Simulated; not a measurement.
# Ge6MoW2: a trial structure relaxed, part 2 of 3

The task: take a trial cell of Ge6MoW2 to zero force and stress.

DFT PBE, scalar-relativistic, plane waves, PAW.

### 3 A loose first relaxation

input.yaml, as its differences from that of step 2:

```diff
@@ -28 +28,6 @@
   eigenvalues: true
+relax:
+  adjacent_minimum: "off"
+  f_tol: 0.04
+  max_steps: 70
+  cell: { stress_tol: 0.4 }
```

Launch:

```
dft run input.yaml --threads 1 --pin off --max-ram 2560MiB --backend cpu --events-out ev --progress --plain --runs-dir out
```

Log:

```text
Warning: RAYON_NUM_THREADS=1 ignored (pool sized by the plan → 1); use --threads N
Engine: dft, x86_64-unknown-linux-gnu
Pseudopotentials: kind: paw
Pseudopotential: Ge, paw, valence charge 14, recommended cutoff 420 eV (normal), Ge.paw
Pseudopotential: Mo, paw, valence charge 14, recommended cutoff 420 eV (normal), Mo.paw
Pseudopotential: W, paw, valence charge 14, recommended cutoff 420 eV (normal), W.paw
Functional definition: PBE
  parameter kappa = 0.804
  parameter beta = 0.06672455060314922
  exchange = pbe_x(kappa = kappa, mu = beta*pi^2/3)
  correlation = pbe_c(beta = beta)
Crystal: 9 atoms, lattice volume = 168.353 Å³
Basis set: ecut = 420 eV, 3347 PW (Γ), exchange–correlation on 120×108×72 points (8 copies of the dense FFT grid, shifted against one another)
Bands: 76, of which v1, the nominal top of the filled ones, is band 63 counted from 1 (62 counted from 0)
Symmetry: 8 space group operations
Space group: Fmmm (ITA 69), of the structure as read, at distance tolerance 5.5e-5 Å
k-points: 18 of 64
Non-local potential: Ge, projectors of the file, l = 0: 2, l = 1: 2, l = 2: 3, l = 3: 1
Non-local potential: Mo, projectors of the file, l = 0: 3, l = 1: 2, l = 2: 2, l = 3: 1
Non-local potential: W, projectors of the file, l = 0: 3, l = 1: 2, l = 2: 2, l = 3: 1
PAW form: soft (Blöchl's): semilocal exchange-correlation on the pseudo side does not see the compensation charge
PAW one-centre angular grid: Ge, 590 points (default); XC on 64 Gauss nodes
PAW one-centre angular grid: Mo, 590 points (default); XC on 64 Gauss nodes
PAW one-centre angular grid: W, 590 points (default); XC on 64 Gauss nodes
Initial density: superposition of atomic densities (neutral atoms: chi_scale 0, normalization atom), corrected by the library's trained network
Initial wavefunctions: pseudopotential atomic-orbital guess
Functional: x = pbe(κ = 0.804, μ = 0.2195149727645171), c = pbe(β = 0.06672455060314922)
SCF iter   1: F=—  HF=-51493.120501 eV  |F-HF|=—  |Δ(HF+E_count)|=         —  Δρ=2.86e-3  dr2=2.08e-2  ethr=1.77e-3  ⟨swp⟩=5.9  Hψ=5489  notcnv=0  defer=1
preconditioner: auto → Kerker (q_TF=auto, 2.600 Å⁻¹)  [metal: Δε(μ)=0.067 eV  Ē_g=18.313 eV  σ=0.100 eV  W_gap=0.37  n_scr=50 (ndim 8)  ℏωp=28.9 eV  f_vac=0.000  D(μ)=3.21/eV (n_scr^D=18)]
SCF iter   2: F=—  HF=-51493.121274 eV  |F-HF|=—  |Δ(HF+E_count)|=   7.73e-4  Δρ=1.64e-3  dr2=6.89e-3  ethr=1.65e-5  ⟨swp⟩=1.0  Hψ=1584  notcnv=0  defer=1
SCF iter   3: F=—  HF=-51493.121631 eV  |F-HF|=—  |Δ(HF+E_count)|=   3.57e-4  Δρ=2.34e-4  dr2=1.27e-4  ethr=5.47e-6  ⟨swp⟩=2.0  Hψ=1499  notcnv=0  defer=1
SCF iter   4: F=—  HF=-51493.121613 eV  |F-HF|=—  |Δ(HF+E_count)|=   1.71e-5  Δρ=8.05e-5  dr2=9.83e-6  ethr=1.01e-7  ⟨swp⟩=2.0  Hψ=2170  notcnv=0  defer=1
SCF iter   5: F=—  HF=-51493.121547 eV  |F-HF|=—  |Δ(HF+E_count)|=   6.66e-5  Δρ=3.44e-5  dr2=1.89e-6  ethr=7.80e-9  ⟨swp⟩=2.0  Hψ=2178  notcnv=0  defer=1
SCF iter   6: F=—  HF=-51493.121547 eV  |F-HF|=—  |Δ(HF+E_count)|=   3.24e-7  Δρ=1.19e-5  dr2=2.17e-7  ethr=1.50e-9  ⟨swp⟩=2.1  Hψ=2151  notcnv=0  defer=1
SCF iter   7: F=-51493.121547 eV  HF=-51493.121547 eV  |F-HF|=2.90e-9  |Δ(HF+E_count)|=   3.62e-8  Δρ=2.05e-6  dr2=8.75e-9  ethr=7.94e-11  ⟨swp⟩=7.7  Hψ=4956  notcnv=0
SCF 1 converged in 7 iterations: F = -51493.121547 eV  dr2 = 8.75e-9
relax step   1: F+E_penalty+E_count = -51493.12154659 eV  Δ(F+E_penalty+E_count) = +0.000e0 eV  max|allowed force component| = 7.801e-1 eV/Å  Δτ_max = 0.0000 Å  P = -21.197 GPa  Ω = 168.353 Å³  (7 SCF iters, dr2 threshold 1.00e-7 eV, accepted)
Crystal: 9 atoms, lattice volume = 145.875 Å³
Basis set: ecut = 420 eV, 2779 PW (Γ), exchange–correlation on 120×108×72 points (8 copies of the dense FFT grid, shifted against one another)
Initial density: handed on by an earlier stage of this run
Initial wavefunctions: those handed on with the density
iter 1 solved again at ethr=1.04e-4 eV; its pass at ethr=3.10e-3 eV (dr2=1.31e-1 eV) is discarded
SCF iter   1: F=—  HF=-51495.436315 eV  |F-HF|=—  |Δ(HF+E_count)|=         —  Δρ=8.37e-3  dr2=1.30e-1  ethr=1.04e-4  ⟨swp⟩=1.2  Hψ=5854  notcnv=0
preconditioner: auto → Kerker (q_TF=auto, 2.662 Å⁻¹)  [metal: Δε(μ)=0.048 eV  Ē_g=18.985 eV  σ=0.100 eV  W_gap=0.26  n_scr=50 (ndim 8)  ℏωp=31.1 eV  f_vac=0.000  D(μ)=2.45/eV (n_scr^D=18)]
SCF iter   2: F=—  HF=-51495.429032 eV  |F-HF|=—  |Δ(HF+E_count)|=   7.28e-3  Δρ=4.84e-3  dr2=4.39e-2  ethr=1.03e-4  ⟨swp⟩=1.0  Hψ=1368  notcnv=0
SCF iter   3: F=—  HF=-51495.425531 eV  |F-HF|=—  |Δ(HF+E_count)|=   3.50e-3  Δρ=6.59e-4  dr2=8.63e-4  ethr=3.48e-5  ⟨swp⟩=2.0  Hψ=1587  notcnv=0
SCF iter   4: F=—  HF=-51495.425484 eV  |F-HF|=—  |Δ(HF+E_count)|=   4.77e-5  Δρ=2.01e-4  dr2=5.87e-5  ethr=6.85e-7  ⟨swp⟩=2.0  Hψ=2282  notcnv=0
SCF iter   5: F=—  HF=-51495.425418 eV  |F-HF|=—  |Δ(HF+E_count)|=   6.59e-5  Δρ=8.60e-5  dr2=1.82e-5  ethr=4.66e-8  ⟨swp⟩=2.0  Hψ=2274  notcnv=0
SCF iter   6: F=—  HF=-51495.425416 eV  |F-HF|=—  |Δ(HF+E_count)|=   1.56e-6  Δρ=2.60e-5  dr2=2.64e-6  ethr=1.44e-8  ⟨swp⟩=3.0  Hψ=2528  notcnv=0
SCF iter   7: F=-51495.425416 eV  HF=-51495.425416 eV  |F-HF|=7.42e-8  |Δ(HF+E_count)|=   2.55e-7  Δρ=5.22e-6  dr2=1.05e-7  ethr=7.14e-10  ⟨swp⟩=5.5  Hψ=4737  notcnv=0
SCF 2 converged in 7 iterations: F = -51495.425416 eV  dr2 = 1.05e-7
relax step   2: F+E_penalty+E_count = -51495.42541594 eV  Δ(F+E_penalty+E_count) = -2.304e0 eV  max|allowed force component| = 3.430e-2 eV/Å  Δτ_max = 0.0470 Å  P = -7.497 GPa  Ω = 145.875 Å³  energy of the carried Pulay correction = +5.752e-3 eV  (7 SCF iters, dr2 threshold 9.00e-7 eV, accepted)
Crystal: 9 atoms, lattice volume = 135.068 Å³
Basis set: ecut = 420 eV, 2661 PW (Γ), exchange–correlation on 120×108×72 points (8 copies of the dense FFT grid, shifted against one another)
iter 1 solved again at ethr=2.71e-5 eV; its pass at ethr=3.10e-3 eV (dr2=3.41e-2 eV) is discarded
SCF iter   1: F=—  HF=-51495.535532 eV  |F-HF|=—  |Δ(HF+E_count)|=         —  Δρ=4.01e-3  dr2=3.43e-2  ethr=2.71e-5  ⟨swp⟩=2.2  Hψ=6635  notcnv=0
preconditioner: auto → Kerker (q_TF=auto, 2.697 Å⁻¹)  [metal: Δε(μ)=0.022 eV  Ē_g=19.415 eV  σ=0.100 eV  W_gap=0.13  n_scr=40 (ndim 8)  ℏωp=32.3 eV  f_vac=0.000  D(μ)=2.62/eV (n_scr^D=18)]
SCF iter   2: F=—  HF=-51495.533304 eV  |F-HF|=—  |Δ(HF+E_count)|=   2.23e-3  Δρ=2.39e-3  dr2=1.29e-2  ethr=2.71e-5  ⟨swp⟩=1.0  Hψ=1368  notcnv=0
SCF iter   3: F=—  HF=-51495.531462 eV  |F-HF|=—  |Δ(HF+E_count)|=   1.84e-3  Δρ=3.37e-4  dr2=2.77e-4  ethr=1.02e-5  ⟨swp⟩=2.0  Hψ=1666  notcnv=0
SCF iter   4: F=—  HF=-51495.531405 eV  |F-HF|=—  |Δ(HF+E_count)|=   5.69e-5  Δρ=1.10e-4  dr2=1.59e-5  ethr=2.20e-7  ⟨swp⟩=2.0  Hψ=2277  notcnv=0
SCF iter   5: F=—  HF=-51495.531390 eV  |F-HF|=—  |Δ(HF+E_count)|=   1.52e-5  Δρ=4.68e-5  dr2=5.01e-6  ethr=1.26e-8  ⟨swp⟩=2.0  Hψ=2280  notcnv=0
SCF iter   6: F=-51495.531389 eV  HF=-51495.531389 eV  |F-HF|=4.61e-7  |Δ(HF+E_count)|=   6.90e-7  Δρ=1.35e-5  dr2=6.29e-7  ethr=7.14e-10  ⟨swp⟩=3.9  Hψ=5573  notcnv=0
SCF 3 converged in 6 iterations: F = -51495.531389 eV  dr2 = 6.29e-7
relax step   3: F+E_penalty+E_count = -51495.53138903 eV  Δ(F+E_penalty+E_count) = -1.060e-1 eV  max|allowed force component| = 5.810e-2 eV/Å  Δτ_max = 0.0105 Å  P = +4.977 GPa  Ω = 135.068 Å³  energy of the carried Pulay correction = +8.822e-3 eV  (6 SCF iters, dr2 threshold 9.00e-7 eV, accepted)
Crystal: 9 atoms, lattice volume = 138.416 Å³
Basis set: ecut = 420 eV, 2685 PW (Γ), exchange–correlation on 120×108×72 points (8 copies of the dense FFT grid, shifted against one another)
iter 1 solved again at ethr=8.48e-6 eV; its pass at ethr=3.10e-3 eV (dr2=1.07e-2 eV) is discarded
SCF iter   1: F=—  HF=-51495.606931 eV  |F-HF|=—  |Δ(HF+E_count)|=         —  Δρ=2.09e-3  dr2=1.06e-2  ethr=8.48e-6  ⟨swp⟩=1.9  Hψ=6375  notcnv=0
preconditioner: auto → Kerker (q_TF=auto, 2.686 Å⁻¹)  [metal: Δε(μ)=0.063 eV  Ē_g=19.329 eV  σ=0.100 eV  W_gap=0.34  n_scr=42 (ndim 8)  ℏωp=31.9 eV  f_vac=0.000  D(μ)=2.43/eV (n_scr^D=18)]
SCF iter   2: F=—  HF=-51495.605421 eV  |F-HF|=—  |Δ(HF+E_count)|=   1.51e-3  Δρ=1.23e-3  dr2=4.34e-3  ethr=8.43e-6  ⟨swp⟩=1.0  Hψ=1368  notcnv=0
SCF iter   3: F=—  HF=-51495.604311 eV  |F-HF|=—  |Δ(HF+E_count)|=   1.11e-3  Δρ=2.15e-4  dr2=8.66e-5  ethr=3.44e-6  ⟨swp⟩=2.0  Hψ=1699  notcnv=0
SCF iter   4: F=—  HF=-51495.604273 eV  |F-HF|=—  |Δ(HF+E_count)|=   3.84e-5  Δρ=5.23e-5  dr2=3.52e-6  ethr=6.88e-8  ⟨swp⟩=2.1  Hψ=2205  notcnv=0
iter 5 did not close the SCF: its close was put off for the readings that it lacked (scf_convergence_deferred on its scf_iter line)
SCF iter   5: F=-51495.604270 eV  HF=-51495.604270 eV  |F-HF|=8.65e-7  |Δ(HF+E_count)|=   2.31e-6  Δρ=2.34e-5  dr2=6.85e-7  ethr=2.80e-9  ⟨swp⟩=2.0  Hψ=2284  notcnv=0
SCF iter   6: F=-51495.604270 eV  HF=-51495.604270 eV  |F-HF|=5.81e-8  |Δ(HF+E_count)|=   2.87e-7  Δρ=8.29e-6  dr2=1.11e-7  ethr=5.43e-10  ⟨swp⟩=2.9  Hψ=4740  notcnv=0
SCF 4 converged in 6 iterations: F = -51495.604270 eV  dr2 = 1.11e-7
relax step   4: F+E_penalty+E_count = -51495.60427010 eV  Δ(F+E_penalty+E_count) = -7.288e-2 eV  max|allowed force component| = 3.703e-2 eV/Å  Δτ_max = 0.0060 Å  P = +0.401 GPa  Ω = 138.416 Å³  energy of the carried Pulay correction = +7.848e-3 eV  (6 SCF iters, dr2 threshold 9.00e-7 eV, accepted)
Crystal: 9 atoms, lattice volume = 138.792 Å³
iter 1 solved again at ethr=2.74e-7 eV; its pass at ethr=3.10e-3 eV (dr2=3.45e-4 eV) is discarded
SCF iter   1: F=—  HF=-51495.606757 eV  |F-HF|=—  |Δ(HF+E_count)|=         —  Δρ=5.51e-4  dr2=5.12e-4  ethr=2.74e-7  ⟨swp⟩=3.0  Hψ=6114  notcnv=0
preconditioner: auto → Kerker (q_TF=auto, 2.685 Å⁻¹)  [metal: Δε(μ)=0.043 eV  Ē_g=19.300 eV  σ=0.100 eV  W_gap=0.24  n_scr=42 (ndim 8)  ℏωp=31.8 eV  f_vac=0.000  D(μ)=2.45/eV (n_scr^D=18)]
SCF iter   2: F=—  HF=-51495.606647 eV  |F-HF|=—  |Δ(HF+E_count)|=   1.10e-4  Δρ=3.18e-4  dr2=2.00e-4  ethr=2.74e-7  ⟨swp⟩=1.1  Hψ=1369  notcnv=0
SCF iter   3: F=—  HF=-51495.606587 eV  |F-HF|=—  |Δ(HF+E_count)|=   6.07e-5  Δρ=5.46e-5  dr2=5.92e-6  ethr=1.59e-7  ⟨swp⟩=2.0  Hψ=1701  notcnv=0
SCF iter   4: F=—  HF=-51495.606585 eV  |F-HF|=—  |Δ(HF+E_count)|=   1.37e-6  Δρ=1.64e-5  dr2=3.00e-7  ethr=4.70e-9  ⟨swp⟩=2.0  Hψ=2283  notcnv=0
iter 5 did not close the SCF: its close was put off for the readings that it lacked (scf_convergence_deferred on its scf_iter line)
SCF iter   5: F=-51495.606585 eV  HF=-51495.606585 eV  |F-HF|=4.53e-8  |Δ(HF+E_count)|=   4.24e-7  Δρ=6.40e-6  dr2=7.63e-8  ethr=2.38e-10  ⟨swp⟩=2.0  Hψ=2287  notcnv=0
SCF iter   6: F=-51495.606585 eV  HF=-51495.606585 eV  |F-HF|=7.28e-9  |Δ(HF+E_count)|=   3.50e-9  Δρ=1.74e-6  dr2=9.94e-9  ethr=6.06e-11  ⟨swp⟩=1.2  Hψ=3753  notcnv=0
SCF 5 converged in 6 iterations: F = -51495.606585 eV  dr2 = 9.94e-9
relax step   5: F+E_penalty+E_count = -51495.60658476 eV  Δ(F+E_penalty+E_count) = -2.315e-3 eV  max|allowed force component| = 2.180e-2 eV/Å  Δτ_max = 0.0026 Å  P = -0.050 GPa  Ω = 138.792 Å³  energy of the carried Pulay correction = +7.740e-3 eV  (6 SCF iters, dr2 threshold 9.00e-7 eV, accepted)
Basis set: ecut = 420 eV, 2685 PW (Γ), exchange–correlation on 120×100×64 points (8 copies of the dense FFT grid, shifted against one another)
Initial wavefunctions: pseudopotential atomic-orbital guess (no wavefunctions were taken with the density)
iter 1 solved again at ethr=1.65e-8 eV; its pass at ethr=3.10e-3 eV (dr2=2.08e-5 eV) is discarded
SCF iter   1: F=—  HF=-51495.599108 eV  |F-HF|=—  |Δ(HF+E_count)|=         —  Δρ=2.43e-4  dr2=1.24e-5  ethr=1.65e-8  ⟨swp⟩=3.2  Hψ=9353  notcnv=0
preconditioner: auto → Kerker (q_TF=auto, 2.685 Å⁻¹)  [metal: Δε(μ)=0.041 eV  Ē_g=19.299 eV  σ=0.100 eV  W_gap=0.23  n_scr=42 (ndim 8)  ℏωp=31.8 eV  f_vac=0.000  D(μ)=2.47/eV (n_scr^D=18)]
SCF iter   2: F=—  HF=-51495.599098 eV  |F-HF|=—  |Δ(HF+E_count)|=   1.05e-5  Δρ=1.62e-4  dr2=1.09e-5  ethr=9.88e-9  ⟨swp⟩=2.0  Hψ=2218  notcnv=0
SCF iter   3: F=—  HF=-51495.599176 eV  |F-HF|=—  |Δ(HF+E_count)|=   7.78e-5  Δρ=6.03e-5  dr2=1.70e-6  ethr=8.69e-9  ⟨swp⟩=2.5  Hψ=2494  notcnv=0
SCF iter   4: F=—  HF=-51495.599175 eV  |F-HF|=—  |Δ(HF+E_count)|=   5.50e-7  Δρ=8.69e-6  dr2=6.34e-8  ethr=1.35e-9  ⟨swp⟩=3.0  Hψ=2657  notcnv=0
iter 5 did not close the SCF: its close was put off for the readings that it lacked (scf_convergence_deferred on its scf_iter line)
SCF iter   5: F=-51495.599175 eV  HF=-51495.599175 eV  |F-HF|=8.73e-10  |Δ(HF+E_count)|=   3.19e-8  Δρ=1.16e-6  dr2=1.62e-9  ethr=5.03e-11  ⟨swp⟩=2.0  Hψ=2282  notcnv=0
SCF iter   6: F=-51495.599175 eV  HF=-51495.599175 eV  |F-HF|=5.09e-11  |Δ(HF+E_count)|=  2.40e-10  Δρ=2.33e-7  dr2=8.79e-11  ethr=1.28e-12  ⟨swp⟩=2.1  Hψ=4538  notcnv=0
SCF 6 converged in 6 iterations: F = -51495.599175 eV  dr2 = 8.79e-11
relax step   6: F+E_penalty+E_count = -51495.59917512 eV  Δ(F+E_penalty+E_count) = +7.410e-3 eV  max|allowed force component| = 2.166e-2 eV/Å  Δτ_max = 0.0000 Å  P = -0.060 GPa  Ω = 138.792 Å³  stress off target by 1.49e-1 GPa  SCF on the basis re-selected at this cell (its energy is not comparable with the rows above)  (6 SCF iters)
basis re-selected at this cell: Δ(F+E_penalty+E_count) = +7.410e-3 eV, ΔP = -0.010 GPa vs the last step (what re-selecting the basis moved, of the pressure what is left beyond the Pulay correction that the steps carried, after the strain that the cell walked since its last selection, with what the two solves' SCF thresholds leave and, on support functions, any second-order correction that the steps lacked; it is no measure of the basis error at this ecutwfc). The dense FFT grid was sized anew with the basis: this SCF ran on 60×50×32 points, the steps before it on 60×54×36, so part of this shift can come from that change (see relax.cell in the input reference). This SCF's stress stands 1.49e-1 GPa from its target on what of the cell is left free (relax.cell.stress_tol is 4.00e-1 GPa) and its largest allowed force component is 2.17e-2 eV/Å (relax.f_tol is 4.00e-2 eV/Å): within both
SCF converged after 6 iterations
Free energy (F): -51495.599175 eV
Harris-Foulkes:  -51495.599175 eV  (|F-HF|=5.09e-11)
Internal energy: -51495.586830 eV  (E = F + TS)
E sigma→0 (E₀):  -51495.593002 eV
Entropy (-TS):   -0.012346 eV (-1.372 meV/atom)
Fermi energy:    16.969091 eV
--- Per-component energies (eV) ---
  E_band       = -621.666122
  E_kinetic    = 2019.895032
  E_local      = -13753.317043  (includes V_loc(G=0)·N_el)
  E_nonlocal   = 2659.632433
  E_hartree    = 5915.157352
  E_xc         = -1176.129468
  E_vxc        = -1102.097826  (∫ρ·V_xc dr)
  E_paw        = -32448.817476  (= ΣΔE_a)
  E_vpaw       = -2276.095607  (= ΣTr[D̂ρ^β])
  E_aug_tail   = 0.001888  (compensation charges beyond the density's cutoff)
  E_ewald      = -14712.009546
  E_smearing   = -0.012346  (= −TS)
  E_closure    = 0.000000  (closes the sum)
  Σ components = -51495.599175   (vs F -51495.599175, Δ=0.00e0)
--- Forces (eV/Å), atoms counted from 1 ---
  atom   1  Ge     0.00000000     0.02006444    -0.00051159
  atom   2  Ge     0.00000000     0.02006444     0.00051159
  atom   3  Ge     0.00000000     0.02166220    -0.00000000
  atom   4  Ge    -0.00000000    -0.02006444    -0.00051159
  atom   5  Ge    -0.00000000    -0.02006444     0.00051159
  atom   6  Ge    -0.00000000    -0.02166220     0.00000000
  atom   7  Mo     0.00000000     0.00000000    -0.00000000
  atom   8  W      0.00000000     0.00000000     0.00180681
  atom   9  W     -0.00000000     0.00000000    -0.00180681
  max |Σ_I F_I| component: 1.04e-17 eV/Å
--- Stress (GPa, compression-positive) ---
       -0.005781      -0.000000      -0.000000
       -0.000000      -0.148643       0.000000
       -0.000000       0.000000      -0.025042
  P = ⅓ Tr σ = -0.0598 GPa (-0.598 kbar)
--- Band table (eV; the first three rows and the last of 18) ---
  k-point 0: bands = ["-56.9391", "-56.9351", "-43.8732", "-21.2689", "-21.2667", "-21.2097", "-21.2093", "-21.1869", "-21.1746", "-18.0330", "-18.0244", "-17.9643", "-7.7245", "-7.7231", "-7.6820", "-7.6788", "-7.6658", "-7.6645", "-7.6612", "-7.6580", "-7.6551", "-7.6490", "-7.6472", "-7.6392", "-7.6377", "-7.6247", "-7.6222", "-7.6113", "-7.6074", "-7.6056", "-7.6041", "-7.5998", "-7.5968", "-7.5967", "-7.5962", "-7.5827", "-7.5771", "-7.5766", "-7.5730", "-7.5555", "-7.5380", "-7.5371", "3.3600", "6.1101", "6.2239", "10.7394", "10.7590", "10.9814", "11.2848", "11.4467", "11.6236", "11.7250", "12.1435", "14.3700", "14.4097", "14.4164", "14.6824", "14.7079", "14.8154", "14.8672", "15.0837", "15.2222", "17.6040", "19.4892", "19.6736", "19.8011", "19.8052", "19.9053", "20.0269", "20.1943", "20.3976", "20.4178", "20.4468", "20.4675", "20.5197", "20.5667"]
  k-point 1: bands = ["-56.9385", "-56.9357", "-43.8731", "-21.2730", "-21.2724", "-21.2069", "-21.2055", "-21.1855", "-21.1768", "-18.0327", "-18.0263", "-17.9649", "-7.7152", "-7.7142", "-7.6880", "-7.6842", "-7.6805", "-7.6802", "-7.6775", "-7.6734", "-7.6696", "-7.6552", "-7.6539", "-7.6475", "-7.6443", "-7.6289", "-7.6283", "-7.6067", "-7.6005", "-7.5963", "-7.5950", "-7.5911", "-7.5896", "-7.5856", "-7.5794", "-7.5757", "-7.5716", "-7.5706", "-7.5653", "-7.5518", "-7.5437", "-7.5411", "4.0096", "6.1545", "7.1260", "8.4005", "8.7960", "10.0121", "11.3421", "11.8731", "12.7413", "12.9763", "13.4259", "13.9545", "14.3079", "14.6303", "14.6558", "14.9996", "15.0677", "15.1111", "15.2083", "15.3223", "16.2913", "17.7724", "18.0490", "18.5919", "18.9600", "19.1777", "19.3081", "19.9212", "20.5143", "20.7124", "20.8173", "20.9939", "21.2976", "21.6049"]
  k-point 2: bands = ["-56.9371", "-56.9371", "-43.8730", "-21.2774", "-21.2759", "-21.2046", "-21.2031", "-21.1818", "-21.1814", "-18.0323", "-18.0283", "-17.9654", "-7.7080", "-7.7049", "-7.7017", "-7.6977", "-7.6944", "-7.6903", "-7.6845", "-7.6824", "-7.6805", "-7.6784", "-7.6617", "-7.6573", "-7.6272", "-7.6270", "-7.6210", "-7.6113", "-7.6107", "-7.5989", "-7.5883", "-7.5857", "-7.5848", "-7.5694", "-7.5683", "-7.5653", "-7.5649", "-7.5634", "-7.5569", "-7.5477", "-7.5460", "-7.5404", "5.7330", "5.8114", "6.9453", "7.3437", "8.8326", "8.8618", "11.7286", "11.7546", "12.0736", "12.5799", "13.3797", "13.5820", "14.5653", "14.6026", "14.7583", "14.8412", "15.1067", "15.1115", "15.5020", "15.5242", "17.0039", "18.3668", "18.5471", "18.6228", "18.8845", "19.1323", "19.8063", "20.2818", "20.3807", "20.4154", "20.5591", "21.2359", "21.4027", "22.3428"]
  k-point 17: bands = ["-56.9391", "-56.9351", "-43.8732", "-21.2679", "-21.2672", "-21.2103", "-21.2092", "-21.1865", "-21.1749", "-18.0332", "-18.0244", "-17.9643", "-7.7046", "-7.7008", "-7.6995", "-7.6867", "-7.6671", "-7.6639", "-7.6616", "-7.6608", "-7.6567", "-7.6509", "-7.6477", "-7.6375", "-7.6348", "-7.6337", "-7.6322", "-7.6100", "-7.6099", "-7.6091", "-7.6053", "-7.5999", "-7.5943", "-7.5933", "-7.5855", "-7.5799", "-7.5788", "-7.5758", "-7.5620", "-7.5561", "-7.5481", "-7.5443", "4.0514", "4.2588", "7.4495", "10.6878", "11.0132", "11.2934", "11.3180", "11.5549", "11.6774", "11.7194", "12.8494", "13.3451", "13.4422", "14.2922", "14.5228", "14.5434", "15.2454", "15.3465", "15.6915", "15.7263", "15.8285", "18.2497", "18.5351", "19.2268", "19.2445", "19.7863", "20.0637", "20.2756", "20.3925", "20.4703", "20.4810", "20.6751", "20.7399", "21.0527"]
--- Relaxed structure (5 steps of the walk, 5 accepted, 1 SCFs on fresh bases) ---
  F+E_penalty+E_count = -51495.59917512 eV   max|allowed force component| = 2.166e-2 eV/Å   (the final SCF, on the basis selected at the relaxed cell)
  cell:  # Å, volume = 138.7917 Å³
    - [0.0, 4.143522063392596, 7.097052044302612]
    - [2.359857145255553, 0.0, 7.097052044302612]
    - [2.359857145255553, 4.143522063392596, 0.0]
  atoms:
    - { symbol: Ge, position: [0.17122114042686326, 0.4958117571771979, 0.504188242822802] }
    - { symbol: Ge, position: [0.5041882428228022, 0.8287788595731367, 0.1712211404268631] }
    - { symbol: Ge, position: [0.8378179356785704, 0.1621820643214295, 0.8378179356785702] }
    - { symbol: Ge, position: [0.495811757177198, 0.17122114042686315, 0.8287788595731365] }
    - { symbol: Ge, position: [0.8287788595731367, 0.5041882428228022, 0.49581175717719783] }
    - { symbol: Ge, position: [0.16218206432142962, 0.8378179356785704, 0.16218206432142934] }
    - { symbol: Mo, position: [0.5, 0.5, 0.4999999999999999] }
    - { symbol: W, position: [0.833662150639591, 0.8336621506395908, 0.16633784936040885] }
    - { symbol: W, position: [0.16633784936040913, 0.1663378493604089, 0.8336621506395907] }
```

It took 1.9 min on 1 thread of Intel Xeon at 2.70GHz, shared host; peak memory 0.62 GiB.

Relaxation path:

```
step  E - E(step 1) (eV/cell)  largest force component (eV/Å)  pressure (GPa)  volume (Å³)
   1                   0.0000                          0.7801          -21.20       168.35
   2                  -2.3039                          0.0343           -7.50       145.88
   3                  -2.4098                          0.0581            4.98       135.07
   4                  -2.4827                          0.0370            0.40       138.42
   5                  -2.4850                          0.0218           -0.05       138.79
   6                  -2.4776                          0.0217           -0.06       138.79
```

Step 1 is the start. Step 6 repeats the geometry before it on a plane-wave basis chosen anew for that cell, so its energy need not be comparable with the rows above.

Lengths and angles in the start's conventional setting:

|  | before | after | change |
| --- | --- | --- | --- |
| a (Å) | 5.048 | 4.720 | -6.5 % |
| b (Å) | 8.808 | 8.287 | -5.9 % |
| c (Å) | 15.145 | 14.194 | -6.3 % |
| volume (Å³/atom) | 18.71 | 15.42 | -17.6 % |
| shortest distance (Å) | 2.920 | 2.688 | -7.9 % |
| space group (0.01 Å) | Fmmm | Fmmm | same |

The run keeps the 8 symmetry operations of the start, so it could not have lowered the symmetry.

(Part 2 of 3 ends here.)
